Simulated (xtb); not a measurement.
# BGeH5O2 (SMILES O[BH][GeH2][OH]), step by step

We compute a geometry optimisation (singlet BGeH5O2, GFN2-xTB), then a geometry optimisation (singlet BGeH5O2, GFN2-xTB), then a reaction path (singlet BGeH5O2, GFN2-xTB) of BGeH5O2. 

The results are computed with xtb 6.7.1.

2 further runs of the same task are left out: 1 that didn't finish, 1 set aside as unsound or not needed.

## Step 1: The molecule

BGeH5O2 has 9 atoms, charge 0, and is taken as a singlet. SMILES: `O[BH][GeH2][OH]`. Geometry: a GFN2-xTB relaxation, a rough one for these elements and not checked as a minimum. This is one conformer, not always the lowest. The run starts from this shape.

Bond lengths: O1–B2 1.321 Å, B2–Ge3 2.051 Å, Ge3–O4 1.770 Å, O1–H5 0.960 Å, B2–H6 1.180 Å, Ge3–H7 1.504 Å, Ge3–H8 1.527 Å, O4–H9 0.954 Å. Some angles: O1–B2–Ge3 112.9°, B2–Ge3–O4 109.8°, O1–B2–H6 122.3°, Ge3–B2–H6 124.8°, B2–O1–H5 120.4°, B2–Ge3–H7 118.4°, B2–Ge3–H8 118.9°, O4–Ge3–H7 97.9°, O4–Ge3–H8 104.7°, Ge3–O4–H9 116.5°.

## Step 2: A structure relaxation at GFN2-xTB (ALPB ethylacetate) (run 1)

File mol.xyz:

```xyz
9

O     -0.80621000     0.65671000    -1.61806000
B      0.17271000     0.87169000    -0.75802000
Ge     0.54219000    -0.74251000     0.45245000
O     -0.81141000    -0.97896000     1.56807000
H     -1.08381000     1.34971000    -2.22187000
H      0.73405000     1.90696000    -0.68905000
H      0.54304000    -2.11394000    -0.16498000
H      1.78139000    -0.72706000     1.34375000
H     -1.07197000    -0.22259000     2.08773000
```

The run is started by

```bash
$ xtb mol.xyz --gfn 2 --opt tight --alpb ethylacetate | tee run.log
```

Standard output:

```text
* xtb version 6.7.1
   ID    Z sym.   atoms
    1    8 O      1, 4
    2    5 B      2
    3   32 Ge     3
    4    1 H      5-9

           -------------------------------------------------
          |                Calculation Setup                |
           -------------------------------------------------

          program call               : xtb mol.xyz --gfn 2 --opt tight --alpb ethylacetate
          coordinate file            : mol.xyz
          omp threads                :                     1

           -------------------------------------------------
          |                 G F N 2 - x T B                 |
           -------------------------------------------------

      * Hamiltonian:
        H0-scaling (s, p, d)           1.850000    2.230000    2.230000
        zeta-weighting                 0.500000
      * Dispersion:
        s8                             2.700000
        a1                             0.520000
        a2                             5.000000
        s9                             5.000000
      * Repulsion:
        kExp                           1.500000    1.000000
        rExp                           1.000000
      * Coulomb:
        alpha                          2.000000
        third order                    shell-resolved
        anisotropic                    true
        a3                             3.000000
        a5                             4.000000
        cn-shift                       1.200000
        cn-exp                         4.000000
        max-rad                        5.000000

      * Solvation model:               ALPB
        Solvent                        ethylacetate
        Parameter file                 internal GFN2-xTB/ALPB
        Dielectric constant                6.0200E+00
        Reference state                gsolv [1 M gas/solution]
        Free energy shift                  2.4188E-03 Eh       1.5178E+00 kcal/mol
        Temperature                        2.9815E+02 K
        Density                            8.8300E-01 kg/L
        Solvent mass                       7.2106E+01 g/mol
        Interaction kernel             P16
        Born radius scaling (c1)           1.6473E+00
        Born radii integrator          GBOBC
        Born offset                        0.0000E+00 a0       0.0000E+00 AA
        H-bond correction              true
        Ion screening                  false
        Surface tension                    1.0000E-05 Eh       1.5569E+01 dyn/cm
        Grid points                               230 per atom

          ...................................................
          :                      SETUP                      :
          :.................................................:
          :  # basis functions                  27          :
          :  # atomic orbitals                  26          :
          :  # shells                           14          :
          :  # electrons                        24          :
          :  max. iterations                   250          :
          :  Hamiltonian                  GFN2-xTB          :
          :  restarted?                      false          :
          :  GBSA solvation                   true          :
          :  PC potential                    false          :
          :  electronic temp.          300.0000000     K    :
          :  accuracy                    1.0000000          :
          :  -> integral cutoff          0.2500000E+02      :
          :  -> integral neglect         0.1000000E-07      :
          :  -> SCF convergence          0.1000000E-05 Eh   :
          :  -> wf. convergence          0.1000000E-03 e    :
          :  Broyden damping             0.4000000          :
          :  net charge                          0          :
          :  unpaired electrons                  0          :
          ...................................................

 iter      E             dE          RMSdq      gap      omega  full diag
   1    -13.3970214 -0.133970E+02  0.985E+00    4.55       0.0  T
   2    -13.4424399 -0.454185E-01  0.118E+01    2.41       1.0  T
   3    -13.9765542 -0.534114E+00  0.499E+00    3.71       1.0  T
[... 8 lines of this table left out ...]
  12    -13.9855127 -0.669798E-09  0.363E-04    3.89      91.8  T

   *** convergence criteria satisfied after 12 iterations ***

         #    Occupation            Energy/Eh            Energy/eV
      -------------------------------------------------------------
         1        2.0000           -0.7098352             -19.3156
       ...           ...                  ...                  ...
         6        2.0000           -0.5302012             -14.4275
         7        2.0000           -0.5159824             -14.0406
         8        2.0000           -0.4716555             -12.8344
[... 8 lines of this table left out ...]
        17                          0.0158952               0.4325
       ...                                ...                  ...
        26                          1.1337704              30.8515
      -------------------------------------------------------------
                  HL-Gap            0.1429190 Eh            3.8890 eV
             Fermi-level           -0.3129637 Eh           -8.5162 eV

[... 12 lines left out ...]
         :: total energy             -13.903053948523 Eh    ::
[... 45 lines left out ...]
          :   energy convergence         0.1000000E-05 Eh   :
          :   grad. convergence          0.8000000E-03 Eh/α :
[... 26 lines left out ...]
 * total energy  :   -13.9030539 Eh     change       -0.6166090E-10 Eh
[... 16 lines left out ...]
 * total energy  :   -13.9031223 Eh     change       -0.6832972E-04 Eh
[... 18 lines left out ...]
 * total energy  :   -13.9031489 Eh     change       -0.2666338E-04 Eh
[... 18 lines left out ...]
 * total energy  :   -13.9031493 Eh     change       -0.3261148E-06 Eh
[... 18 lines left out ...]
 * total energy  :   -13.9031644 Eh     change       -0.1509759E-04 Eh
[... 18 lines left out ...]
 * total energy  :   -13.9031746 Eh     change       -0.1026042E-04 Eh
[... 16 lines left out ...]
 * total energy  :   -13.9031824 Eh     change       -0.7788060E-05 Eh
[... 17 lines left out ...]
 * total energy  :   -13.9031951 Eh     change       -0.1271717E-04 Eh
[... 18 lines left out ...]
 * total energy  :   -13.9032055 Eh     change       -0.1040103E-04 Eh
[... 16 lines left out ...]
 * total energy  :   -13.9032152 Eh     change       -0.9670442E-05 Eh
[... 17 lines left out ...]
 * total energy  :   -13.9032287 Eh     change       -0.1345437E-04 Eh
[... 16 lines left out ...]
 * total energy  :   -13.9029598 Eh     change        0.2688407E-03 Eh
[... 16 lines left out ...]
 * total energy  :   -13.9033230 Eh     change       -0.3631484E-03 Eh
[... 17 lines left out ...]
 * total energy  :   -13.9033429 Eh     change       -0.1989978E-04 Eh
[... 18 lines left out ...]
 * total energy  :   -13.9033852 Eh     change       -0.4235775E-04 Eh
[... 16 lines left out ...]
 * total energy  :   -13.9034094 Eh     change       -0.2422628E-04 Eh
[... 18 lines left out ...]
 * total energy  :   -13.9034239 Eh     change       -0.1444166E-04 Eh
[... 18 lines left out ...]
 * total energy  :   -13.9034383 Eh     change       -0.1442200E-04 Eh
[... 18 lines left out ...]
 * total energy  :   -13.9034504 Eh     change       -0.1213479E-04 Eh
[... 18 lines left out ...]
 * total energy  :   -13.9034649 Eh     change       -0.1444837E-04 Eh
[... 29 lines left out ...]
 * total energy  :   -13.9034807 Eh     change       -0.1577966E-04 Eh
[... 18 lines left out ...]
 * total energy  :   -13.9034933 Eh     change       -0.1262732E-04 Eh
[... 17 lines left out ...]
 * total energy  :   -13.9035007 Eh     change       -0.7363578E-05 Eh
[... 18 lines left out ...]
 * total energy  :   -13.9035104 Eh     change       -0.9764711E-05 Eh
[... 17 lines left out ...]
 * total energy  :   -13.9035177 Eh     change       -0.7231876E-05 Eh
[... 16 lines left out ...]
 * total energy  :   -13.9035219 Eh     change       -0.4202831E-05 Eh
[... 17 lines left out ...]
 * total energy  :   -13.9035255 Eh     change       -0.3605623E-05 Eh
[... 16 lines left out ...]
 * total energy  :   -13.9035291 Eh     change       -0.3621970E-05 Eh
[... 16 lines left out ...]
 * total energy  :   -13.9035318 Eh     change       -0.2722381E-05 Eh
[... 16 lines left out ...]
 * total energy  :   -13.9035337 Eh     change       -0.1872554E-05 Eh
[... 17 lines left out ...]
 * total energy  :   -13.9035354 Eh     change       -0.1686445E-05 Eh
[... 16 lines left out ...]
 * total energy  :   -13.9035372 Eh     change       -0.1808237E-05 Eh
[... 16 lines left out ...]
 * total energy  :   -13.9035388 Eh     change       -0.1662737E-05 Eh
[... 16 lines left out ...]
 * total energy  :   -13.9035401 Eh     change       -0.1260332E-05 Eh
[... 16 lines left out ...]
 * total energy  :   -13.9035411 Eh     change       -0.9568069E-06 Eh
[... 4 lines left out ...]
   *** GEOMETRY OPTIMIZATION CONVERGED AFTER 35 ITERATIONS ***
[... 2 lines left out ...]
 total energy gain   :        -0.0004871 Eh       -0.3057 kcal/mol
[... 15 lines left out ...]
 final structure:
[... 33 lines left out ...]
          |                Final Singlepoint                |
[... 18 lines left out ...]
          :  -> SCF convergence          0.1000000E-05 Eh   :
          :  -> wf. convergence          0.1000000E-03 e    :
[... 10 lines left out ...]
   *** convergence criteria satisfied after 3 iterations ***
[... 16 lines left out ...]
 SCC (total)                   0 d,  0 h,  0 min,  0.002 sec
 SCC setup                      ...        0 min,  0.000 sec (  5.515%)
 Dispersion                     ...        0 min,  0.000 sec (  0.725%)
 classical contributions        ...        0 min,  0.000 sec (  0.278%)
 integral evaluation            ...        0 min,  0.000 sec ( 22.322%)
 iterations                     ...        0 min,  0.000 sec ( 25.546%)
 molecular gradient             ...        0 min,  0.001 sec ( 42.819%)
 printout                       ...        0 min,  0.000 sec (  2.477%)

         :::::::::::::::::::::::::::::::::::::::::::::::::::::
         ::                     SUMMARY                     ::
         :::::::::::::::::::::::::::::::::::::::::::::::::::::
         :: total energy             -13.903541062563 Eh    ::
         :: total w/o Gsasa/hb       -13.893785509802 Eh    ::
         :: gradient norm              0.000164945811 Eh/a0 ::
         :: HOMO-LUMO gap              3.970348346396 eV    ::
         ::.................................................::
         :: SCC energy               -13.984662629067 Eh    ::
         :: -> isotropic ES            0.068727150020 Eh    ::
         :: -> anisotropic ES          0.002276576833 Eh    ::
         :: -> anisotropic XC         -0.000504150172 Eh    ::
         :: -> dispersion             -0.003984844865 Eh    ::
         :: -> Gsolv                  -0.014606112683 Eh    ::
         ::    -> Gelec               -0.004850559922 Eh    ::
         ::    -> Gsasa               -0.008634376325 Eh    ::
         ::    -> Ghb                 -0.003539973142 Eh    ::
         ::    -> Gshift               0.002418796707 Eh    ::
         :: repulsion energy           0.081121566504 Eh    ::
         :: add. restraining           0.000000000000 Eh    ::
         :: total charge               0.000000000000 e     ::
         :::::::::::::::::::::::::::::::::::::::::::::::::::::

           -------------------------------------------------
          |                Property Printout                |
           -------------------------------------------------

    * Orbital Energies and Occupations

         #    Occupation            Energy/Eh            Energy/eV
      -------------------------------------------------------------
         1        2.0000           -0.7110822             -19.3495
         2        2.0000           -0.6687656             -18.1980
         3        2.0000           -0.6209796             -16.8977
[... 19 lines of this table left out ...]
        23                          0.5314977              14.4628
       ...                                ...                  ...
        26                          1.1209868              30.5036
      -------------------------------------------------------------
                  HL-Gap            0.1459076 Eh            3.9703 eV
             Fermi-level           -0.3113086 Eh           -8.4711 eV

     #   Z          covCN         q      C6AA      α(0)
     1   8 O        1.597    -0.407    21.014     6.187
     2   5 B        2.667     0.323    16.868     6.910
     3  32 Ge       3.594     0.168   169.074    23.381
[... 5 lines of this table left out ...]
     9   1 H        0.809     0.321     0.661     1.277

 Mol. C6AA /au·bohr⁶  :       1190.677357
 Mol. C8AA /au·bohr⁸  :      48474.873765
 Mol. α(0) /au        :         55.896277

Wiberg/Mayer (AO) data.
largest (>0.10) Wiberg bond orders for each atom

 ---------------------------------------------------------------------------
     #   Z sym  total        # sym  WBO       # sym  WBO       # sym  WBO
 ---------------------------------------------------------------------------
     1   8 O    2.307 --     2 B    1.418     5 H    0.852
     2   5 B    3.323 --     1 O    1.418     6 H    0.962     3 Ge   0.742
     3  32 Ge   3.638 --     4 O    1.162     7 H    0.852     8 H    0.831
                             2 B    0.742
     4   8 O    2.142 --     3 Ge   1.162     9 H    0.872
     5   1 H    0.881 --     1 O    0.852
     6   1 H    0.986 --     2 B    0.962
     7   1 H    0.997 --     3 Ge   0.852
     8   1 H    0.995 --     3 Ge   0.831
     9   1 H    0.897 --     4 O    0.872
 ---------------------------------------------------------------------------

Topologies differ in total number of bonds
Writing topology from bond orders to xtbtopo.mol

molecular dipole:
                 x           y           z       tot (Debye)
 q only:       -0.046       1.343      -0.798
   full:       -0.252       1.846      -1.041       5.425
molecular quadrupole (traceless):
                xx          xy          yy          xz          yz          zz
 q only:       -1.593      -2.553      -2.788       1.077      -0.506       4.381
  q+dip:       -2.335      -2.543      -2.679       1.679      -0.266       5.014
   full:       -2.002      -2.899      -3.413       0.849      -0.550       5.414

           -------------------------------------------------
          |                Geometry Summary                 |
           -------------------------------------------------

      molecular mass/u    :      120.4770918
   center of mass at/Å    :        0.1321544      -0.4125625       0.1792878
  moments of inertia/u·Å² :        0.4728930E+02   0.1886403E+03   0.2110947E+03
rotational constants/cm⁻¹ :        0.3564788E+00   0.8936388E-01   0.7985817E-01

 * 8 selected distances

     #   Z          #   Z                                           value/Å
     1   8 O        2   5 B                                       1.3174641
     2   5 B        3  32 Ge                                      2.0522959 (max)
     3  32 Ge       4   8 O                                       1.7792203
     1   8 O        5   1 H                                       0.9624653
     2   5 B        6   1 H                                       1.1819579
     3  32 Ge       7   1 H                                       1.5100794
     3  32 Ge       8   1 H                                       1.5326335
     4   8 O        9   1 H                                       0.9564025 (min)

 * 6 distinct bonds (by element types)

   Z      Z             #   av. dist./Å        max./Å        min./Å
   1 H    5 B           1     1.1819579     1.1819579     1.1819579
   1 H    8 O           2     0.9594339     0.9624653     0.9564025
   5 B    8 O           1     1.3174641     1.3174641     1.3174641
   1 H   32 Ge          2     1.5213564     1.5326335     1.5100794
   5 B   32 Ge          1     2.0522959     2.0522959     2.0522959
   8 O   32 Ge          1     1.7792203     1.7792203     1.7792203

optimized geometry written to: xtbopt.xyz

           -------------------------------------------------
          | TOTAL ENERGY              -13.903541062563 Eh   |
          | GRADIENT NORM               0.000164945811 Eh/α |
          | HOMO-LUMO GAP               3.970348346396 eV   |
           -------------------------------------------------

------------------------------------------------------------------------
------------------------------------------------------------------------
 total:
 * wall-time:     0 d,  0 h,  0 min,  0.089 sec
 *  cpu-time:     0 d,  0 h,  0 min,  0.089 sec
 * ratio c/w:     1.000 speedup
 SCF:
 * wall-time:     0 d,  0 h,  0 min,  0.003 sec
 *  cpu-time:     0 d,  0 h,  0 min,  0.003 sec
 * ratio c/w:     1.000 speedup
 ANC optimizer:
 * wall-time:     0 d,  0 h,  0 min,  0.080 sec
 *  cpu-time:     0 d,  0 h,  0 min,  0.080 sec
 * ratio c/w:     1.000 speedup
```

Standard error:

```text
normal termination of xtb
```

It also wrote xtbopt.xyz:

```text
9
 energy: -13.903541062563 gnorm: 0.000164945811 xtb: 6.7.1
O           -0.48634477098505        0.58943147559899       -1.89148832333207
B            0.04071483729444        0.88750795659913       -0.72141571467185
Ge           0.47452047980591       -0.75105900867989        0.43566200314540
O           -0.74519017257577       -0.89721307455528        1.72273980891586
H           -0.75801038615006        1.28724796727970       -2.49612801323476
H            0.19851238055528        2.00037709124987       -0.35583871766173
H            0.30392026723394       -2.12189041527283       -0.17430196663892
H            1.81019979264569       -0.85360066472016        1.18024979286502
H           -0.83834242782448       -0.14079132749962        2.30054113061308
```

Wall time 0.11 s (1 thread of Intel Xeon 6975P-C (Granite Rapids), shared host).

Steps, from the record of the run:

| step | energy from the first frame kept (eV) |
| --- | --- |
| 0 | 0.0000 |
| 2 | -0.0026 |
| 4 | -0.0030 |
| 6 | -0.0035 |
| 8 | -0.0041 |
| 10 | -0.0048 |
| 12 | -0.0073 |
| 14 | -0.0090 |
| 16 | -0.0101 |
| 18 | -0.0108 |
| 20 | -0.0116 |
| 22 | -0.0122 |
| 24 | -0.0126 |
| 26 | -0.0128 |
| 28 | -0.0130 |
| 30 | -0.0131 |
| 32 | -0.0132 |
| 34 | -0.0133 |

After the run. Bond lengths: O1–B2 1.317 Å, B2–Ge3 2.052 Å, Ge3–O4 1.779 Å, O1–H5 0.962 Å, B2–H6 1.182 Å, Ge3–H7 1.510 Å, Ge3–H8 1.533 Å, O4–H9 0.956 Å. Some angles: O1–B2–Ge3 113.9°, B2–Ge3–O4 109.2°, O1–B2–H6 122.8°, Ge3–B2–H6 123.3°, B2–O1–H5 120.5°, B2–Ge3–H7 118.2°, B2–Ge3–H8 120.8°, O4–Ge3–H7 98.1°, O4–Ge3–H8 103.9°, Ge3–O4–H9 116.0°.

(Continued in part 2 of 2.)
